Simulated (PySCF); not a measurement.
**C₆H₇Cl: a tour of settings**

Which settings matter for C₆H₇Cl (`Cl[C@@H]1[C@@H]2C=CC[C@H]12`)?

The runs use PySCF 2.14.0, with density-fitted response routines of our own; the level of theory stands in each step. All values are computed, except where a source is named. Atoms are numbered from 0 throughout.

## Step 1: The starting structure

14 atoms, charge 0, multiplicity 1; geometry from: GFN2-xTB.

Bonds of the start (Å): Cl0–C1 1.75, C1–C2 1.51, C2–C3 1.48, C3–C4 1.33, C4–C5 1.50, C5–C6 1.52, C6–C1 1.50, C6–C2 1.52, C1–H7 1.08, C2–H8 1.08, C3–H9 1.08, C4–H10 1.08, C5–H11 1.09, C5–H12 1.09, C6–H13 1.08.

## Step 2: TDDFT and polarisability: PBE0/ANO-RCC-VDZP in cyclohexane

Job settings and geometry (Å):

```
{"job": {"kind": "uv", "xc": "PBE0", "basis": "ANO-RCC-VDZP", "solvent": "cyclohexane", "nstates": 25, "ntriplets": 2, "tda": false, "scf": {"conv": 1e-08}}, "charge": 0, "multiplicity": 1}
Cl     1.004119     0.402733     2.133467
C      1.439474     0.188543     0.448155
C      0.595156     0.786285    -0.647341
C     -0.769827     1.199668    -0.250870
C     -1.483802     0.165372     0.171918
C     -0.730385    -1.130371     0.078824
C      0.636212    -0.714221    -0.433012
H      2.514520     0.203208     0.329863
H      1.094879     1.300311    -1.455525
H     -1.089445     2.225011    -0.300222
H     -2.489895     0.200399     0.551461
H     -1.219457    -1.823223    -0.609578
H     -0.665472    -1.617970     1.054593
H      1.163247    -1.386220    -1.093899
```

With the program's defaults for keys left out, this is: TDDFT PBE0/ANO-RCC-VDZP, vertical, IEF-PCM cyclohexane (non-equilibrium linear response), core orbitals frozen in the response.

Run with:

```bash
$ OMP_NUM_THREADS=1 python probes_run.py task.json out
```

The driver reads the jobs from task.json and runs them one after another.

Output:

```text
final grid: 116600 points
cycle   1  E = -692.2375514390  dE =  1.249e+00  |g| = 3.408e-01  |ddm| = 5.296e+00
cycle   2  E = -692.2346272776  dE =  2.924e-03  |g| = 3.750e-01  |ddm| = 6.934e-01
cycle   3  E = -692.2709205649  dE = -3.629e-02  |g| = 4.378e-02  |ddm| = 4.029e-01
cycle   4  E = -692.2713168782  dE = -3.963e-04  |g| = 1.890e-02  |ddm| = 6.197e-02
cycle   5  E = -692.2713962121  dE = -7.933e-05  |g| = 7.879e-03  |ddm| = 2.524e-02
cycle   6  E = -692.2714110671  dE = -1.485e-05  |g| = 1.976e-03  |ddm| = 9.736e-03
cycle   7  E = -692.2714120519  dE = -9.848e-07  |g| = 4.380e-04  |ddm| = 2.349e-03
cycle   8  E = -692.2714120984  dE = -4.646e-08  |g| = 1.122e-04  |ddm| = 5.126e-04
cycle   9  E = -692.2714121017  dE = -3.321e-09  |g| = 3.802e-05  |ddm| = 1.620e-04
converged SCF energy = -692.2714121017

Static polarisability (au): isotropic 75.118, principal 70.851 74.069 80.435

Singlet excitations
state   eV       nm        f      main configurations
  1   6.0594    204.6   0.00153   H->L 0.56, H->L+1 0.40
  2   6.3529    195.2   0.14051   H->L+1 0.49, H->L 0.40
  3   6.7050    184.9   0.02239   H->L+2 0.68, H->L+3 0.20
  4   6.9051    179.6   0.00793   H->L+3 0.56, H->L+2 0.24
  5   7.0341    176.3   0.01409   H-1->L+1 0.57, H-1->L 0.22, H-2->L+1 0.10
  6   7.1684    173.0   0.00861   H-1->L 0.43, H-1->L+1 0.18, H->L+3 0.15
  7   7.2035    172.1   0.00660   H->L+4 0.72, H-1->L 0.11
  8   7.3463    168.8   0.02531   H-2->L+1 0.65, H-1->L 0.08
  9   7.4560    166.3   0.02194   H-2->L 0.78
 10   7.6335    162.4   0.01577   H-1->L+2 0.60, H-1->L+3 0.19
 11   7.8316    158.3   0.02085   H-2->L+2 0.54, H-2->L+3 0.19, H-2->L+1 0.13
 12   8.0559    153.9   0.00143   H->L+5 0.86
 13   8.1718    151.7   0.00834   H-1->L+3 0.58, H-1->L+2 0.28
 14   8.2458    150.4   0.03643   H-3->L+1 0.54, H-3->L 0.29
 15   8.3914    147.8   0.01525   H->L+6 0.27, H-3->L 0.22, H-2->L+3 0.14
 16   8.4125    147.4   0.00679   H->L+6 0.35, H-3->L 0.33, H-3->L+1 0.14
 17   8.4478    146.8   0.01386   H-1->L+4 0.64, H->L+7 0.14, H->L+6 0.11
 18   8.4667    146.4   0.03032   H-2->L+3 0.46, H-2->L+2 0.18, H->L+6 0.17
 19   8.5494    145.0   0.01152   H->L+7 0.57, H-1->L+4 0.10, H-2->L+4 0.09
 20   8.5546    144.9   0.00268   H-4->L+1 0.46, H-4->L 0.26, H->L+7 0.17
 21   8.7211    142.2   0.00391   H-2->L+4 0.84
 22   8.8956    139.4   0.03091   H-3->L+2 0.63, H-3->L+3 0.15
 23   8.9766    138.1   0.04924   H->L+8 0.75, H-1->L+5 0.15
 24   9.0919    136.4   0.01942   H-1->L+5 0.76, H->L+8 0.15
 25   9.1637    135.3   0.00422   H-5->L+1 0.46, H-5->L 0.23, H-7->L+1 0.14

Triplet excitations (Tamm-Dancoff, eV): 4.1360 5.9095
```

Run time: 31 s. Hardware: 1 thread of Arm Neoverse V2, shared host; peak memory 0.71 GiB.

The orbitals next to the gap, with their largest atomic shares:

```
orbital     eV                       atoms
 HOMO−3  -9.07  Cl0 43 %, C2 12 %, C6 11 %
 HOMO−2  -8.09   Cl0 53 %, C2 15 %, C6 7 %
 HOMO−1  -7.85  Cl0 42 %, C6 20 %, C1 14 %
   HOMO  -6.73   C4 28 %, C3 25 %, C1 11 %
   LUMO   0.45   H7 14 %, C4 12 %, C3 11 %
 LUMO+1   0.49   C4 21 %, C3 19 %, H11 9 %
 LUMO+2   1.15  Cl0 19 %, H7 18 %, C1 15 %
```

With each of the 25 states as a Gaussian band of 0.4 eV half-width at 1/e, the curve within the window shown has maxima at 194 nm (ε 6,300), 168 nm (ε 3,500), 146 nm (ε 5,600) L/(mol cm). Beyond the last state computed it falls off for lack of states. The curve at chosen wavelengths:

(nm, ε (L/mol/cm)): (131, 1060), (135, 3372), (139, 5083), (143, 5486), (146, 5571), (150, 4966), (154, 3719), (158, 3027), (162, 3126), (166, 3411), (169, 3446), (173, 3247), (177, 3099), (181, 3421), (185, 4356), (189, 5537), (192, 6151), (196, 6143), (200, 5166), (204, 3685), (208, 2261), (212, 1213), (215, 703), (219, 310), (223, 125), (227, 46)

Further results of this job:

```
           property  computed
  dipole moment (D)      2.19
polarisability (Å³)     11.13
 HOMO–LUMO gap (eV)      7.18
      −ε(HOMO) (eV)      6.73
```

## Step 3: J couplings: wB97X-D/STO-3G

The job, as its differences from that of step 2:

```diff
@@ -1,2 +1,2 @@
-{"job": {"kind": "uv", "xc": "PBE0", "basis": "ANO-RCC-VDZP", "solvent": "cyclohexane", "nstates": 25, "ntriplets": 2, "tda": false, "scf": {"conv": 1e-08}}, "charge": 0, "multiplicity": 1}
+{"job": {"kind": "j", "xc": "wB97X-D", "basis": "STO-3G", "scf": {"max_cycle": 74}}, "charge": -2, "multiplicity": 1}
 Cl     1.004119     0.402733     2.133467
```

Method: wB97X-D/STO-3G indirect spin-spin coupling, non-relativistic, gas phase.

Output:

```text
final grid: 116600 points
cycle   1  E = -684.1045845387  dE =  2.362e+00  |g| = 8.173e-01  |ddm| = 5.445e+00
cycle   2  E = -683.4499705985  dE =  6.546e-01  |g| = 1.358e+00  |ddm| = 5.702e+00
cycle   3  E = -684.3042324923  dE = -8.543e-01  |g| = 3.981e-01  |ddm| = 5.662e+00
cycle   4  E = -684.3653343222  dE = -6.110e-02  |g| = 1.342e-01  |ddm| = 7.548e-01
cycle   5  E = -684.3791355491  dE = -1.380e-02  |g| = 5.366e-02  |ddm| = 7.094e-01
cycle   6  E = -684.3801009731  dE = -9.654e-04  |g| = 4.519e-02  |ddm| = 1.802e-01
cycle   7  E = -684.3807118220  dE = -6.108e-04  |g| = 2.857e-02  |ddm| = 7.750e-02
cycle   8  E = -684.3811450928  dE = -4.333e-04  |g| = 4.606e-03  |ddm| = 1.098e-01
cycle   9  E = -684.3811842738  dE = -3.918e-05  |g| = 3.036e-03  |ddm| = 3.864e-02
cycle  10  E = -684.3812109780  dE = -2.670e-05  |g| = 1.854e-03  |ddm| = 3.933e-02
cycle  11  E = -684.3812272637  dE = -1.629e-05  |g| = 1.059e-03  |ddm| = 4.729e-02
cycle  12  E = -684.3812296309  dE = -2.367e-06  |g| = 2.367e-04  |ddm| = 2.003e-02
cycle  13  E = -684.3812297190  dE = -8.809e-08  |g| = 7.485e-05  |ddm| = 3.521e-03
cycle  14  E = -684.3812297278  dE = -8.778e-09  |g| = 1.542e-05  |ddm| = 1.027e-03
cycle  15  E = -684.3812297281  dE = -3.520e-10  |g| = 7.940e-06  |ddm| = 1.440e-04
converged SCF energy = -684.3812297281

Indirect spin-spin couplings (Hz)
  i      j    bonds     total        FC       PSO       DSO        SD
  1 C    2 C    1     26.626    27.958    -1.654     0.322         -
  1 C    3 C    2    -21.025   -24.119     3.054     0.040         -
  1 C    4 C    3    -35.546   -27.249    -8.308     0.011         -
  1 C    5 C    2     11.732    13.364    -1.675     0.043         -
  1 C    6 C    1    -10.740    -5.428    -5.643     0.331         -
  1 C    7 H    1     77.813    57.613    18.660     1.540         -
  1 C    8 H    2    -19.542   -22.022     2.561    -0.081         -
  1 C    9 H    3     28.519    27.730     1.051    -0.263         -
  1 C   10 H    4     18.918    20.665    -1.401    -0.347         -
  1 C   11 H    3     36.066    36.821    -0.382    -0.373         -
  1 C   12 H    3     37.822    36.210     1.474     0.138         -
  1 C   13 H    2     20.888    16.113     4.846    -0.072         -
  2 C    3 C    1     42.637    44.798    -2.478     0.318         -
  2 C    4 C    2      3.143     1.934     1.171     0.037         -
  2 C    5 C    2      1.764     2.206    -0.484     0.043         -
  2 C    6 C    1     13.247    13.621    -0.684     0.310         -
  2 C    7 H    2     -2.145    -1.952    -0.118    -0.075         -
  2 C    8 H    1    107.589   106.609    -0.457     1.437         -
  2 C    9 H    2      1.758     1.991    -0.074    -0.158         -
  2 C   10 H    3      6.218     6.311     0.392    -0.485         -
  2 C   11 H    3     -1.653    -1.544     0.146    -0.254         -
  2 C   12 H    3     -3.032    -2.788     0.065    -0.309         -
  2 C   13 H    2     -0.965    -0.879     0.086    -0.172         -
  3 C    4 C    1     60.139    62.398    -2.572     0.313         -
  3 C    5 C    2     -0.874     1.110    -2.003     0.019         -
  3 C    6 C    2     -1.810     1.878    -3.741     0.053         -
  3 C    7 H    3      0.025     0.057     0.372    -0.404         -
  3 C    8 H    2     -6.233    -4.278    -1.837    -0.118         -
  3 C    9 H    1    115.022   110.897     2.710     1.416         -
  3 C   10 H    2      3.273     3.572     0.093    -0.392         -
  3 C   11 H    3      1.629     1.679     0.271    -0.320         -
  3 C   12 H    3     11.067    11.058     0.342    -0.334         -
  3 C   13 H    3     -2.595    -2.536     0.358    -0.418         -
  4 C    5 C    1     31.740    34.265    -2.805     0.280         -
  4 C    6 C    2     -0.351     0.020    -0.435     0.064         -
  4 C    7 H    4     -3.382    -1.121    -1.818    -0.443         -
  4 C    8 H    3      3.407     3.719     0.147    -0.458         -
  4 C    9 H    2      1.877     3.208    -0.932    -0.399         -
  4 C   10 H    1    113.944   112.360     0.177     1.408         -
  4 C   11 H    2      2.414     2.314     0.114    -0.014         -
  4 C   12 H    2      5.759     5.534     0.186     0.039         -
  4 C   13 H    3      1.353     2.260    -0.508    -0.399         -
  5 C    6 C    1     34.374    34.402    -0.326     0.298         -
  5 C    7 H    3      0.809     1.316    -0.112    -0.395         -
  5 C    8 H    3      1.369     1.486     0.300    -0.418         -
  5 C    9 H    3      5.397     6.413    -0.510    -0.505         -
  5 C   10 H    2      2.704     3.468    -0.538    -0.227         -
  5 C   11 H    1     72.854    71.686    -0.038     1.205         -
  5 C   12 H    1    101.337   100.176    -0.106     1.266         -
  5 C   13 H    2      0.671     1.023    -0.230    -0.122         -
  6 C    7 H    2     -2.691    -2.356    -0.249    -0.086         -
  6 C    8 H    2     -0.897    -1.359     0.671    -0.209         -
  6 C    9 H    3      0.146     1.457    -0.843    -0.468         -
  6 C   10 H    3      3.851     4.496    -0.208    -0.437         -
  6 C   11 H    2      0.071    -0.028     0.057     0.043         -
  6 C   12 H    2     -1.143    -1.122    -0.097     0.077         -
  6 C   13 H    1     92.021    90.795    -0.187     1.413         -
  7 H    8 H    3      2.270     1.537     0.607     0.126         -
  7 H   10 H    5     -0.931     0.965    -0.044    -1.853         -
  7 H   11 H    4      4.912     6.194     0.388    -1.671         -
  7 H   12 H    4      6.276     7.042     0.458    -1.224         -
  7 H   13 H    3      5.106     3.898     1.090     0.118         -
  8 H    9 H    3      1.320     2.059    -0.309    -0.430         -
  8 H   10 H    4     -0.893     0.904     0.183    -1.980         -
  8 H   11 H    4      0.391     1.524     0.224    -1.357         -
  8 H   12 H    4      5.549     7.206     0.404    -2.062         -
  8 H   13 H    3      2.565     2.872     0.152    -0.459         -
  9 H   10 H    3      0.608     1.341     0.061    -0.794         -
  9 H   11 H    4     -4.781    -3.346     0.362    -1.796         -
  9 H   12 H    4     -8.207    -6.740     0.382    -1.849         -
  9 H   13 H    4      1.342     2.868     0.446    -1.972         -
 10 H   11 H    3     -4.093    -3.587     0.217    -0.723         -
 10 H   12 H    3     -7.295    -7.015     0.164    -0.444         -
 10 H   13 H    4      0.854     2.496     0.287    -1.929         -
 11 H   12 H    2     12.406    13.388     0.576    -1.558         -
 11 H   13 H    3     -7.679    -7.828    -0.057     0.205         -
 12 H   13 H    3     -0.240     0.609     0.365    -1.214         -
```

It took 6 s on 1 thread of Arm Neoverse V2, shared host; peak memory 0.46 GiB.

The run ended normally, but its values are not to be used for the molecule: the charge was changed to -2, at the geometry of the original; the basis STO-3G is minimal; the reference is near a triplet instability, so Fermi-contact and spin-dipole terms are unreliable.

## Step 4: Indirect couplings: wB97X/def2-SVP

The job, as its differences from that of step 3:

```diff
@@ -1,2 +1,2 @@
-{"job": {"kind": "j", "xc": "wB97X-D", "basis": "STO-3G", "scf": {"max_cycle": 74}}, "charge": -2, "multiplicity": 1}
+{"job": {"kind": "j", "xc": "wB97X", "basis": "def2-SVP", "scf": {"guess": "huckel"}}, "charge": 0, "multiplicity": 1}
 Cl     1.004119     0.402733     2.133467
```

With the program's defaults for keys left out, this is: wB97X/def2-SVP indirect spin-spin coupling, non-relativistic, gas phase.

Output:

```text
final grid: 116600 points
cycle   1  E = -691.2288438491  dE = -1.615e+00  |g| = 2.372e+00  |ddm| = 5.357e+00
cycle   2  E = -691.3125457850  dE = -8.370e-02  |g| = 2.261e+00  |ddm| = 5.584e+00
cycle   3  E = -692.6237441052  dE = -1.311e+00  |g| = 1.311e-01  |ddm| = 3.449e+00
cycle   4  E = -692.6282868138  dE = -4.543e-03  |g| = 8.417e-02  |ddm| = 3.235e-01
cycle   5  E = -692.6300535749  dE = -1.767e-03  |g| = 1.688e-02  |ddm| = 1.064e-01
cycle   6  E = -692.6301416220  dE = -8.805e-05  |g| = 5.882e-03  |ddm| = 3.529e-02
cycle   7  E = -692.6301554532  dE = -1.383e-05  |g| = 1.460e-03  |ddm| = 1.458e-02
cycle   8  E = -692.6301565732  dE = -1.120e-06  |g| = 5.278e-04  |ddm| = 4.890e-03
cycle   9  E = -692.6301567389  dE = -1.657e-07  |g| = 1.390e-04  |ddm| = 1.908e-03
cycle  10  E = -692.6301567514  dE = -1.248e-08  |g| = 5.191e-05  |ddm| = 5.550e-04
cycle  11  E = -692.6301567526  dE = -1.152e-09  |g| = 1.749e-05  |ddm| = 1.301e-04
cycle  12  E = -692.6301567527  dE = -1.560e-10  |g| = 5.772e-06  |ddm| = 5.525e-05
converged SCF energy = -692.6301567527

Indirect spin-spin couplings (Hz)
  i      j    bonds     total        FC       PSO       DSO        SD
  1 C    2 C    1     42.845    43.652    -1.105     0.297         -
  1 C    3 C    2    -10.408   -10.280    -0.167     0.038         -
  1 C    4 C    3      9.267     9.245     0.017     0.006         -
  1 C    5 C    2     -4.812    -4.753    -0.093     0.034         -
  1 C    6 C    1     44.970    45.963    -1.290     0.297         -
  1 C    7 H    1    225.155   224.305    -0.395     1.245         -
  1 C    8 H    2     -2.032    -2.151     0.234    -0.115         -
  1 C    9 H    3      1.325     1.390     0.190    -0.255         -
  1 C   10 H    4     -3.372    -3.255     0.229    -0.346         -
  1 C   11 H    3      6.548     6.661     0.282    -0.395         -
  1 C   12 H    3      5.473     5.386    -0.022     0.109         -
  1 C   13 H    2     -1.766    -1.845     0.199    -0.120         -
  2 C    3 C    1    108.890   109.968    -1.371     0.293         -
  2 C    4 C    2      1.388     1.565    -0.202     0.026         -
  2 C    5 C    2      5.682     5.811    -0.164     0.035         -
  2 C    6 C    1     32.086    32.359    -0.555     0.281         -
  2 C    7 H    2     -1.253    -1.283     0.151    -0.121         -
  2 C    8 H    1    214.017   212.685     0.174     1.158         -
  2 C    9 H    2      7.057     7.222     0.001    -0.166         -
  2 C   10 H    3     11.186    11.361     0.305    -0.481         -
  2 C   11 H    3     -2.300    -2.225     0.197    -0.272         -
  2 C   12 H    3      2.339     2.473     0.200    -0.333         -
  2 C   13 H    2     -2.545    -2.608     0.282    -0.219         -
  3 C    4 C    1    177.891   186.665    -9.006     0.232         -
  3 C    5 C    2      3.677     3.915    -0.249     0.011         -
  3 C    6 C    2      4.093     4.176    -0.124     0.041         -
  3 C    7 H    3      1.562     1.716     0.258    -0.411         -
  3 C    8 H    2     -2.438    -2.218    -0.060    -0.160         -
  3 C    9 H    1    218.288   217.564    -0.260     0.984         -
  3 C   10 H    2      0.636     2.293    -1.204    -0.453         -
  3 C   11 H    3      9.573     9.822     0.090    -0.339         -
  3 C   12 H    3      9.442     9.674     0.122    -0.354         -
  3 C   13 H    3      2.390     2.605     0.222    -0.436         -
  4 C    5 C    1     89.209    90.043    -1.090     0.257         -
  4 C    6 C    2      0.722     0.930    -0.260     0.052         -
  4 C    8 H    3      7.138     7.380     0.234    -0.476         -
  4 C    9 H    2      0.032     1.699    -1.199    -0.469         -
  4 C   10 H    1    214.444   213.829    -0.332     0.947         -
  4 C   11 H    2    -11.875   -11.805    -0.011    -0.059         -
  4 C   12 H    2    -10.090   -10.176     0.091    -0.005         -
  4 C   13 H    3      5.444     5.651     0.212    -0.419         -
  5 C    6 C    1     89.562    89.819    -0.541     0.285         -
  5 C    7 H    3      1.667     1.794     0.281    -0.408         -
  5 C    8 H    3      2.196     2.332     0.292    -0.428         -
  5 C    9 H    3     10.409    10.581     0.327    -0.500         -
  5 C   10 H    2      6.159     6.304     0.091    -0.235         -
  5 C   11 H    1    154.095   152.507     0.623     0.965         -
  5 C   12 H    1    150.407   148.838     0.532     1.037         -
  5 C   13 H    2      0.507     0.542     0.118    -0.152         -
  6 C    7 H    2     -1.198    -1.205     0.141    -0.134         -
  6 C    8 H    2     -2.599    -2.665     0.310    -0.244         -
  6 C    9 H    3      5.221     5.361     0.332    -0.473         -
  6 C   10 H    3      6.968     7.104     0.302    -0.439         -
  6 C   11 H    2     -4.699    -4.734     0.024     0.011         -
  6 C   12 H    2     -5.933    -6.080     0.102     0.046         -
  6 C   13 H    1    213.795   212.461     0.173     1.161         -
  7 H    8 H    3      4.927     4.711     0.200     0.016         -
  7 H    9 H    4     -0.524    -0.059     1.047    -1.513         -
  7 H   10 H    5     -0.314     0.347     1.191    -1.853         -
  7 H   11 H    4     -1.209    -0.717     1.217    -1.709         -
  7 H   12 H    4     -1.130    -0.683     0.824    -1.270         -
  7 H   13 H    3      5.252     5.052     0.191     0.010         -
  8 H    9 H    3      1.933     2.004     0.444    -0.514         -
  8 H   10 H    4     -0.876    -0.214     1.317    -1.979         -
  8 H   11 H    4      0.271     0.705     0.963    -1.397         -
  8 H   12 H    4      1.668     2.316     1.452    -2.100         -
  8 H   13 H    3      4.644     4.724     0.482    -0.562         -
  9 H   10 H    3      3.855     4.356     0.412    -0.913         -
  9 H   11 H    4     -2.750    -2.135     1.188    -1.804         -
  9 H   12 H    4     -2.908    -2.288     1.238    -1.858         -
  9 H   13 H    4     -0.416     0.216     1.354    -1.986         -
 10 H   11 H    3      2.337     2.526     0.614    -0.803         -
 10 H   12 H    3      2.314     2.322     0.521    -0.529         -
 10 H   13 H    4     -0.228     0.368     1.343    -1.939         -
 11 H   12 H    2    -14.085   -13.880     1.719    -1.924         -
 11 H   13 H    3      5.551     5.425     0.020     0.106         -
 12 H   13 H    3      0.423     0.772     0.955    -1.304         -
```

It took 25 s on 1 thread of Arm Neoverse V2, shared host; peak memory 0.8 GiB.

The basis is not made for couplings: without tight functions at the nuclei these values are rough.

A choice of the couplings up to four bonds, sorted by the number of bonds; isotopes 13C, 1H:

```
   pair  bonds  J (Hz)  Fermi contact (Hz)  dihedral (°)
  C1–H7      1   225.2               224.3             –
  C3–H9      1   218.3               217.6             –
 C4–H10      1   214.4               213.8             –
  C2–H8      1   214.0               212.7             –
 C6–H13      1   213.8               212.5             –
  C3–C4      1   177.9               186.7             –
 C5–H11      1   154.1               152.5             –
 C5–H12      1   150.4               148.8             –
  C2–C3      1   108.9               110.0             –
H11–H12      2   -14.1               -13.9             –
 C4–H11      2   -11.9               -11.8             –
  C1–C3      2   -10.4               -10.3             –
 C4–H12      2   -10.1               -10.2             –
  C2–H9      2     7.1                 7.2             –
 C5–H10      2     6.2                 6.3             –
 C6–H12      2    -5.9                -6.1             –
  C2–C5      2     5.7                 5.8             –
  C1–C5      2    -4.8                -4.8             –
 C2–H10      3    11.2                11.4           177
  C5–H9      3    10.4                10.6           179
 C3–H11      3     9.6                 9.8          -117
 C3–H12      3     9.4                 9.7           122
  C1–C4      3     9.3                 9.2             –
  C4–H8      3     7.1                 7.4           147
 C6–H10      3     7.0                 7.1          -177
 C1–H11      3     6.5                 6.7          -177
H11–H13      3     5.6                 5.4           -26
 C1–H10      4    -3.4                -3.3             –
 H9–H12      4    -2.9                -2.3             –
 H9–H11      4    -2.8                -2.1             –
 H8–H12      4     1.7                 2.3             –
 H7–H11      4    -1.2                -0.7             –
 H7–H12      4    -1.1                -0.7             –
```

The spin-dipole term was not solved, so all couplings lack that part.

The response was solved for the nuclei of C, H alone, so couplings that need other nuclei can be missing.

Quadrupole couplings from the field gradients of the same density:

```
atom  isotope  eQq/h (MHz)     η
 Cl0     35Cl        -68.8  0.02
```

[end of part 1 of 2]
